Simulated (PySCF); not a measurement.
**M06-2X/STO-3G run of GeClF (SMILES [F][Ge][Cl])**

What is the vertical singlet–triplet gap of GeClF at M06-2X/STO-3G? Input form: a Python script.

The results are computed with PySCF 2.14.0.

24 further runs of the same task are left out: 10 that didn't finish, 14 set aside as unsound or not needed.

## (1) The structure to begin with

GeClF has 3 atoms, charge 0, and is taken as a singlet. As SMILES, `[F][Ge][Cl]`. Geometry: relaxed at PBE0-D4/def2-TZVP.

Bond lengths: F1–Ge2 1.748 Å, Ge2–Cl3 2.180 Å. Angles: F1–Ge2–Cl3 98.3°.

## (2) A single-point energy at M06-2X/STO-3G

input.py reads:

```python
# [F][Ge][Cl]
from pyscf import gto, dft

mol = gto.Mole()
mol.atom = '''
F      0.208626     2.680954     0.389662
Ge    -1.441483     0.067274    -0.775355
Cl     1.212448    -2.870683     0.360938
'''
mol.basis = 'sto-3g'
mol.charge = 0
mol.verbose = 3
mol.max_memory = 1860
mol.unit = 'bohr'
mol.build()

myscf = dft.RKS(mol)
myscf.xc = 'm06-2x'
myscf.grids.level = 5
myscf.conv_tol = 1e-10
myscf.kernel()
if not myscf.converged:
    myscf = myscf.newton().run(myscf.mo_coeff, myscf.mo_occ)

etot = myscf.e_tot
print('E(%s) = %.9f' % ('M06-2X', etot))
```

Run with:

```console
$ OMP_NUM_THREADS=1 python input.py
```

Output:

```text
converged SCF energy = -2606.66197804374
E(M06-2X) = -2606.661978044
```

Run time: 6.9 s. Hardware: 1 thread of Intel Xeon Platinum 8488C (Sapphire Rapids), shared host; peak memory 0.25 GiB.

## (3) The triplet at the same level

job.py reads:

```python
from pyscf import gto, dft

molecule = gto.M(
    atom='F 0.110400 1.418700 0.206200; Ge -0.762800 0.035600 -0.410300; Cl 0.641600 -1.519100 0.191000',
    spin=2,
    verbose=3,
    charge=0,
    max_memory=1860,
    basis='sto-3g',
)

ks = dft.UKS(molecule)
ks.xc = 'm06-2x'
ks.conv_tol = 1e-10
ks.grids.level = 5
ks.kernel()
if not ks.converged:
    ks = ks.newton().run(ks.mo_coeff, ks.mo_occ)

e_final = ks.e_tot
print(f'total energy: {e_final:.8f} hartree')
```

Run with:

```console
$ OMP_NUM_THREADS=1 python job.py
```

Output:

```text
WARN: HOMO -0.326718047102539 >= LUMO -0.537562523055955

converged SCF energy = -2606.55898313837  <S^2> = 2.0042493  2S+1 = 3.0028316
total energy: -2606.55898314 hartree
```

It took 17 s on 1 thread of Intel Xeon Platinum 8488C (Sapphire Rapids), shared host; peak memory 0.26 GiB.

## (4) Summary of results

Level: M06-2X/STO-3G.

| quantity | value |
| --- | --- |
| singlet: total energy | -2606.66198 Eh |
| singlet: dipole moment | 2.59 D |
| singlet: HOMO energy | -6.22 eV |
| singlet: LUMO energy | 1.09 eV |
| singlet: HOMO–LUMO gap | 7.30 eV |
| triplet: total energy | -2606.55898 Eh |
| triplet: dipole moment | 3.01 D |
| triplet: HOMO energy (highest over α and β) | -3.44 eV |
| triplet: LUMO energy (lowest over α and β) | -1.40 eV |
| triplet: ⟨S²⟩ | 2.004 |
| vertical energy of the triplet above the singlet | 2.803 eV |

In words: At this shape the triplet lies 2.80 eV (270 kJ/mol) above the singlet. In a minimal basis such a difference can be off by several eV, whatever the method. Mulliken charges (singlet) run from -0.38 on Cl3 to +0.56 on Ge2; they depend strongly on the basis. Mulliken charges (triplet) run from -0.32 on Cl3 to +0.46 on Ge2.
